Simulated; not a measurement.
# AlFH4N2: molecular dynamics

The plan is to follow the molecule's vibrations and see whether its bonds hold. The start is relaxed first. Runs: 150 steps of 1 fs under a Langevin thermostat, set from 500 K to 125 K by a schedule; 40 steps of 3 fs at constant energy (fourth-order Milne integrator), with velocities drawn for 1000 K.

Program: an electronic-structure code. Level of theory: RKS BLYP-D4/def2-SVP. These are calculated values, not measurements.

1 further run of the same task is left out (it didn't finish).

**1. The system as given**

Bond lengths: Al1–F2 1.690 Å, Al1–N3 1.920 Å, N3–H4 1.060 Å, N3–H5 1.060 Å, Al1–N6 1.920 Å, N6–H7 1.060 Å, N6–H8 1.060 Å. Angles: F2–Al1–N3 120.0°, F2–Al1–N6 120.0°, N3–Al1–N6 120.0°, Al1–N3–H4 120.0°, Al1–N3–H5 120.0°, H4–N3–H5 120.0°, Al1–N6–H7 120.0°, Al1–N6–H8 120.0°, H7–N6–H8 120.0°.

Structure file:

```xyz
8

Al    0.0000    0.0000    0.0000
F     0.0000    0.0000    1.6900
N     1.6627    0.0000   -0.9600
H     2.1293   -0.9179   -1.2118
H     2.1141    0.9179   -1.2382
N    -1.6627    0.0000   -0.9600
H    -2.3316   -0.8164   -0.8614
H    -1.9118    0.8164   -1.5886
```

**2. Preparing the start**

input.yaml

```yaml
crystal:
  periodic: [false, false, false]
  atoms:
    - { symbol: Al, position_ang: [0.0, 0.0, 0.0] }
    - { symbol: F, position_ang: [0.0, 0.0, 1.69] }
    - { symbol: "N", position_ang: [1.6627, 0.0, -0.96] }
    - { symbol: H, position_ang: [2.1293, -0.9179, -1.2118] }
    - { symbol: H, position_ang: [2.1141, 0.9179, -1.2382] }
    - { symbol: "N", position_ang: [-1.6627, 0.0, -0.96] }
    - { symbol: H, position_ang: [-2.3316, -0.8164, -0.8614] }
    - { symbol: H, position_ang: [-1.9118, 0.8164, -1.5886] }
basis:
  gaussian: { orbitals: def2-SVP }
hamiltonian:
  xc: blyp
  dispersion: d4
relax:
  f_tol: 0.02
  max_steps: 40
output:
  orbitals: {}
```

Command:

```sh
> dft run input.yaml --threads 1 --pin off --max-ram 2048MiB --backend cpu --events-out ev --progress --plain --runs-dir out
```

Log, cut to the lines that bear on the results:

```text
Warning: RAYON_NUM_THREADS=1 ignored (pool sized by the plan → 1); use --threads N
[...]
Functional definition: BLYP
[...]
917 factors; their error is unknown
[...]
mean field -12353.95663040 eV, -453.9995323546 hartree, gradient 3.6e-5 eV, S^2 0.000000; 0 other end points of the search recorded, 0 dependent functions left out
[...]
reference -12353.95697684 eV, -453.9995450860 hartree; 20, 20 occupied and 60, 60 virtual orbitals, 917 factors
relax step   1: F+E_penalty+E_count = -12354.20336778 eV  Δ(F+E_penalty+E_count) = +0.000e0 eV  max|allowed force component| = 2.209e0 eV/Å  Δτ_max = 0.0000 Å  (27 SCF iters, accepted)
[...]
relax step   4: F+E_penalty+E_count = -12355.08427975 eV  Δ(F+E_penalty+E_count) = -8.444e-2 eV  max|allowed force component| = 5.741e-1 eV/Å  Δτ_max = 0.1999 Å  (32 SCF iters, accepted)
[...]
relax step   7: F+E_penalty+E_count = -12355.30934632 eV  Δ(F+E_penalty+E_count) = -4.984e-2 eV  max|allowed force component| = 2.495e-1 eV/Å  Δτ_max = 0.1999 Å  (28 SCF iters, accepted)
[...]
relax step  10: F+E_penalty+E_count = -12355.35955484 eV  Δ(F+E_penalty+E_count) = -2.272e-3 eV  max|allowed force component| = 9.133e-3 eV/Å  Δτ_max = 0.0612 Å  (28 SCF iters, accepted)
[...]
relax step  13: F+E_penalty+E_count = -12355.35992765 eV  Δ(F+E_penalty+E_count) = -1.822e-4 eV  max|allowed force component| = 4.071e-2 eV/Å  Δτ_max = 0.0121 Å  (28 SCF iters, accepted)
[...]
relax step  14: F+E_penalty+E_count = -12355.35995438 eV  Δ(F+E_penalty+E_count) = -2.673e-5 eV  max|allowed force component| = 4.804e-4 eV/Å  Δτ_max = 0.0044 Å  (22 SCF iters, accepted)
917 factors; their error is unknown
[...]
mean field -12355.09802887 eV, -454.0414779749 hartree, gradient 1.6e-5 eV, S^2 0.000000; 1 other end points of the search recorded, 0 dependent functions left out
[...]
reference -12355.09835516 eV, -454.0414899658 hartree; 20, 20 occupied and 60, 60 virtual orbitals, 917 factors
Total energy: -12355.36028067 eV, -454.0511155505 hartree
Atom 0 at    -0.002246     0.035087    -0.087787 Å, force     0.000143     0.000060     0.000169 eV/Å
Atom 1 at    -0.009090     0.141521     1.589983 Å, force    -0.000052    -0.000068    -0.000082 eV/Å
Atom 2 at     1.562698     0.097066    -0.927680 Å, force    -0.000061     0.000078     0.000176 eV/Å
Atom 3 at     1.705255     0.040341    -1.938069 Å, force     0.000156     0.000358    -0.000326 eV/Å
Atom 4 at     2.463111     0.195951    -0.453818 Å, force    -0.000042    -0.000284     0.000032 eV/Å
Atom 5 at    -1.560354    -0.133287    -0.925795 Å, force    -0.000035    -0.000001     0.000438 eV/Å
Atom 6 at    -2.464577    -0.172116    -0.450461 Å, force    -0.000039     0.000338    -0.000073 eV/Å
Atom 7 at    -1.694796    -0.204563    -1.936372 Å, force    -0.000070    -0.000480    -0.000336 eV/Å
Dipole moment:     0.002078    -0.032536    -0.512895 e Å
```

Wall time 53 s (1 thread of Arm Neoverse N1, shared host); peak memory 0.12 GiB.

The steps of the relaxation:

```
step  energy from step 1 (eV)  largest force component (eV/Å)
   1                   0.0000                          2.2093
   2                  -0.5449                          1.1193
   3                  -0.7965                          0.7967
   4                  -0.8809                          0.5741
   5                  -0.9932                          0.2925
   6                  -1.0561                          0.2790
   7                  -1.1060                          0.2495
   8                  -1.1394                          0.1205
   9                  -1.1539                          0.1512
  10                  -1.1562                          0.0091
 11x                  -1.1551                          0.2739
  12                  -1.1564                          0.0951
  13                  -1.1566                          0.0407
  14                  -1.1566                          0.0005
```

Step 1 is the start. 1 step was tried and not accepted (11; marked x where the table lists them).

After: Bond lengths: Al1–F2 1.681 Å, Al1–N3 1.777 Å, N3–H4 1.022 Å, N3–H5 1.022 Å, Al1–N6 1.777 Å, N6–H7 1.022 Å, N6–H8 1.022 Å. Angles: F2–Al1–N3 118.2°, F2–Al1–N6 118.2°, N3–Al1–N6 123.5°, Al1–N3–H4 126.0°, Al1–N3–H5 124.0°, H4–N3–H5 109.9°, Al1–N6–H7 124.0°, Al1–N6–H8 126.0°, H7–N6–H8 109.9°.

**3. Run 1**

150 steps of 1 fs under a Langevin thermostat, set from 500 K to 125 K by a schedule, from the relaxed start.

input.yaml

```yaml
crystal:
  periodic: [false, false, false]
  atoms:
    - { symbol: Al, position_ang: [-0.002246, 0.035087, -0.087787] }
    - { symbol: F, position_ang: [-0.00909, 0.141521, 1.589983] }
    - { symbol: "N", position_ang: [1.562698, 0.097066, -0.92768] }
    - { symbol: H, position_ang: [1.705255, 0.040341, -1.938069] }
    - { symbol: H, position_ang: [2.463111, 0.195951, -0.453818] }
    - { symbol: "N", position_ang: [-1.560354, -0.133287, -0.925795] }
    - { symbol: H, position_ang: [-2.464577, -0.172116, -0.450461] }
    - { symbol: H, position_ang: [-1.694796, -0.204563, -1.936372] }
basis:
  gaussian: { orbitals: def2-SVP }
hamiltonian:
  xc: blyp
  dispersion: d4
md:
  timestep: 1.0
  n_steps: 150
  ensemble: nvt_langevin
  temperature: 500.0
  initial_velocities: maxwell_boltzmann
  seed: 571196
  friction: 0.005
  temperature_schedule:
    - { n_steps: 37, end_temperature: 500.0 }
    - { n_steps: 113, end_temperature: 125.0 }
```

Command:

```sh
> dft run input.yaml --threads 1 --pin off --max-ram 2048MiB --backend cpu --events-out ev --progress --plain --runs-dir out
```

Log, cut to the lines that bear on the results:

```text
Warning: RAYON_NUM_THREADS=1 ignored (pool sized by the plan → 1); use --threads N
[...]
[... 1 set-up line as earlier in the session ...]
[...]
917 factors; their error is unknown
[...]
mean field -12355.09802707 eV, -454.0414779088 hartree, gradient 5.4e-6 eV, S^2 0.000000; 0 other end points of the search recorded, 0 dependent functions left out
[...]
reference -12355.09835351 eV, -454.0414899049 hartree; 20, 20 occupied and 60, 60 virtual orbitals, 917 factors
md step     0: t =     0.00 fs  T =   437.5 K (target 500.0 K)  F+E_penalty+E_count = -12355.35995257 eV  E_kin = 0.452410 eV  (27 SCF iters)
[...]
md step    19: t =    19.00 fs  T =   345.6 K (target 500.0 K)  F+E_penalty+E_count = -12355.21293164 eV  E_kin = 0.357425 eV  (29 SCF iters, 3 dispersion substeps)
[...]
md step    38: t =    38.00 fs  T =   171.9 K (target 498.3 K)  F+E_penalty+E_count = -12355.19199567 eV  E_kin = 0.177789 eV  (28 SCF iters, 3 dispersion substeps)
[...]
md step    57: t =    57.00 fs  T =   181.8 K (target 435.3 K)  F+E_penalty+E_count = -12355.22364378 eV  E_kin = 0.187975 eV  (28 SCF iters, 3 dispersion substeps)
[...]
md step    74: t =    74.00 fs  T =   216.4 K (target 378.9 K)  F+E_penalty+E_count = -12355.21161207 eV  E_kin = 0.223800 eV  (30 SCF iters, 3 dispersion substeps)
md step    75: t =    75.00 fs  T =   196.2 K (target 375.6 K)  F+E_penalty+E_count = -12355.17475312 eV  E_kin = 0.202874 eV  (30 SCF iters, 3 dispersion substeps)
```

**4. More of the same log: dynamics from the start**

The log, continued, cut to the lines that bear on the results:

```text
md step    76: t =    76.00 fs  T =   187.7 K (target 372.2 K)  F+E_penalty+E_count = -12355.15553311 eV  E_kin = 0.194122 eV  (29 SCF iters, 3 dispersion substeps)
[...]
md step    94: t =    94.00 fs  T =   209.0 K (target 312.5 K)  F+E_penalty+E_count = -12355.18191121 eV  E_kin = 0.216084 eV  (28 SCF iters, 3 dispersion substeps)
[...]
md step   112: t =   112.00 fs  T =   253.1 K (target 252.8 K)  F+E_penalty+E_count = -12355.15179099 eV  E_kin = 0.261690 eV  (28 SCF iters, 3 dispersion substeps)
[...]
md step   130: t =   130.00 fs  T =   251.3 K (target 193.0 K)  F+E_penalty+E_count = -12355.16418614 eV  E_kin = 0.259837 eV  (28 SCF iters, 3 dispersion substeps)
[...]
md step   148: t =   148.00 fs  T =   342.5 K (target 133.3 K)  F+E_penalty+E_count = -12355.24356115 eV  E_kin = 0.354159 eV  (29 SCF iters, 3 dispersion substeps)
[...]
md step   150: t =   150.00 fs  T =   275.4 K (target 126.7 K)  F+E_penalty+E_count = -12355.15254629 eV  E_kin = 0.284813 eV  (28 SCF iters, 3 dispersion substeps)
Total energy: -12355.15287717 eV, -454.0434936127 hartree
Atom 0 at     0.206412     0.170789    -0.017924 Å, force     0.308188     0.138237    -0.694580 eV/Å
Atom 1 at     0.134108     0.356255     1.631013 Å, force    -0.217842     0.031221     0.607036 eV/Å
Atom 2 at     1.639056     0.916001    -0.812947 Å, force    -0.760851    -0.676164     0.038199 eV/Å
Atom 3 at     1.874843     0.631181    -1.757761 Å, force     0.166999    -0.023320    -0.442404 eV/Å
Atom 4 at     2.081273     1.802708    -0.612790 Å, force     0.200746     0.364229     0.286186 eV/Å
Atom 5 at    -1.060229    -0.783128    -0.847590 Å, force     1.107323     0.599530    -2.946934 eV/Å
Atom 6 at    -1.833750    -1.218518    -0.421483 Å, force    -1.367636    -0.824132     1.063163 eV/Å
Atom 7 at    -1.216532    -0.897260    -1.916409 Å, force     0.563072     0.390399     2.089334 eV/Å
Dipole moment:    -0.094195    -0.015966    -0.566534 e Å
```

Wall time 8.3 min (1 thread of Arm Neoverse N1, shared host); peak memory 0.12 GiB.

**5. Frames and traces**

The trajectory, every 11 steps (energies from step 0):

| time (fs) | T (K) | potential energy change (meV/atom) |
| --- | --- | --- |
| 0.0 | 438 | 0.0 |
| 11.0 | 327 | 13.6 |
| 22.0 | 292 | 20.1 |
| 33.0 | 209 | 23.1 |
| 44.0 | 246 | 15.8 |
| 55.0 | 240 | 11.4 |
| 66.0 | 164 | 18.2 |
| 77.0 | 204 | 22.1 |
| 88.0 | 269 | 17.8 |
| 99.0 | 214 | 24.1 |
| 110.0 | 250 | 25.5 |
| 121.0 | 227 | 28.0 |
| 132.0 | 174 | 33.4 |
| 143.0 | 275 | 21.4 |
| 150.0 | 275 | 25.9 |

time (fs), T (K) and a bar:
```
      0.0        438 ##############################
      7.0        358 #####################
     13.0        338 ###################
     20.0        301 ##############
     26.0        265 ##########
     33.0        209 ####
     39.0        187 #
     46.0        242 ########
     52.0        213 ####
     59.0        208 ####
     65.0        177 
     72.0        205 ###
     78.0        249 ########
     85.0        194 ##
     91.0        250 ########
     98.0        257 #########
    104.0        211 ####
    111.0        283 ############
    117.0        229 ######
    124.0        279 ############
    130.0        251 #########
    137.0        189 #
    143.0        275 ###########
    150.0        275 ###########
```

[end of part 1 of 2]
